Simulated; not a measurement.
# Cd6O: from a guess to a relaxed structure, part 4 of 4

The task: take a trial cell of Cd6O to zero force and stress.

DFT PBE, scalar-relativistic, plane waves, PAW. The steps go on from the part before.

## Step 6: A run with other settings

Contents of input.yaml:

```yaml
crystal:
  lattice:
    - [7.1427989818, 0.0, 0.0]
    - [0.0, 7.1427989818, 0.0]
    - [0.0, 0.0, 7.1427989818]
  atoms:
    - { symbol: Cd, position: [0.8046293132, 0.5, 0.5] }
    - { symbol: Cd, position: [0.1953706868, 0.5, 0.5] }
    - { symbol: Cd, position: [0.5, 0.5, 0.8046293132] }
    - { symbol: Cd, position: [0.5, 0.5, 0.1953706868] }
    - { symbol: Cd, position: [0.5, 0.1953706868, 0.5] }
    - { symbol: Cd, position: [0.5, 0.8046293132, 0.5] }
    - { symbol: O, position: [0.0, 0.0, 0.0], spin: 1.65 }
basis:
  ecutwfc: 420
kpoints:
  mp_grid: { grid: [6, 6, 6] }
hamiltonian:
  xc: pbe
scf:
  max_iter: 100
output:
  forces: true
  eigenvalues: true
  stress: true
magnetization:
  spin_polarized: true
```

Launch:

```
> dft run input.yaml --threads 1 --pin off --max-ram 2048MiB --backend cpu --events-out ev --progress --plain --runs-dir out
```

Log:

```text
Error: YAML parse error: `scf.occupations.method` is required: fixed only where the cell keeps a band gap throughout the run, explicit beside scf.occupations.values (under evaluate: without them), else a smearing such as fermi_dirac (scf.occupations.width is optional; its entry in the input reference gives the default)
```

It took 0.02 s on 1 thread of Arm Neoverse V1, shared host; peak memory 0.022 GiB.

## Step 7: Reading the log

The program refused the input before any cycle. It says: «`scf.occupations.method` is required: fixed only where the cell keeps a band gap throughout the run, explicit beside scf.occupations.values (under evaluate: without them) ...»

In the input, scf.occupations.method is missing; scf.occupations.width is missing. A block that this kind of run needs isn't there.

The cure: set scf.occupations.method to gaussian and scf.occupations.width to 0.1.

## Step 8: Results

The summary covers parts 1 to 4. Changes of volume or cell count from the first structure of part 1.

```
                                                              quantity                                                                      value
                                symmetry at the end (tolerance 0.05 Å)                                                space group Pm-3m (No. 221)
                                                     conventional cell  a = 7.143 Å, b = 7.143 Å, c = 7.143 Å, α = 90.00°, β = 90.00°, γ = 90.00°
                                                                volume                                                              52.06 Å³/atom
energy over the elements (uncorrected; H, N, O, F and Cl as molecules)                                                              +0.69 eV/atom
                                                       gap on the mesh                                                               none (metal)
                                                          total moment                                                               1.23 μB/cell
```

What this shows: The space group Pm-3m (No. 221) is kept, and the volume per atom grows by 154.5 % from the first guess. The formation energy is positive, so the separate elements lie lower. No finished test with a distortion of lower symmetry is shown, so the end may be a saddle point. Other magnetic orders were not searched.
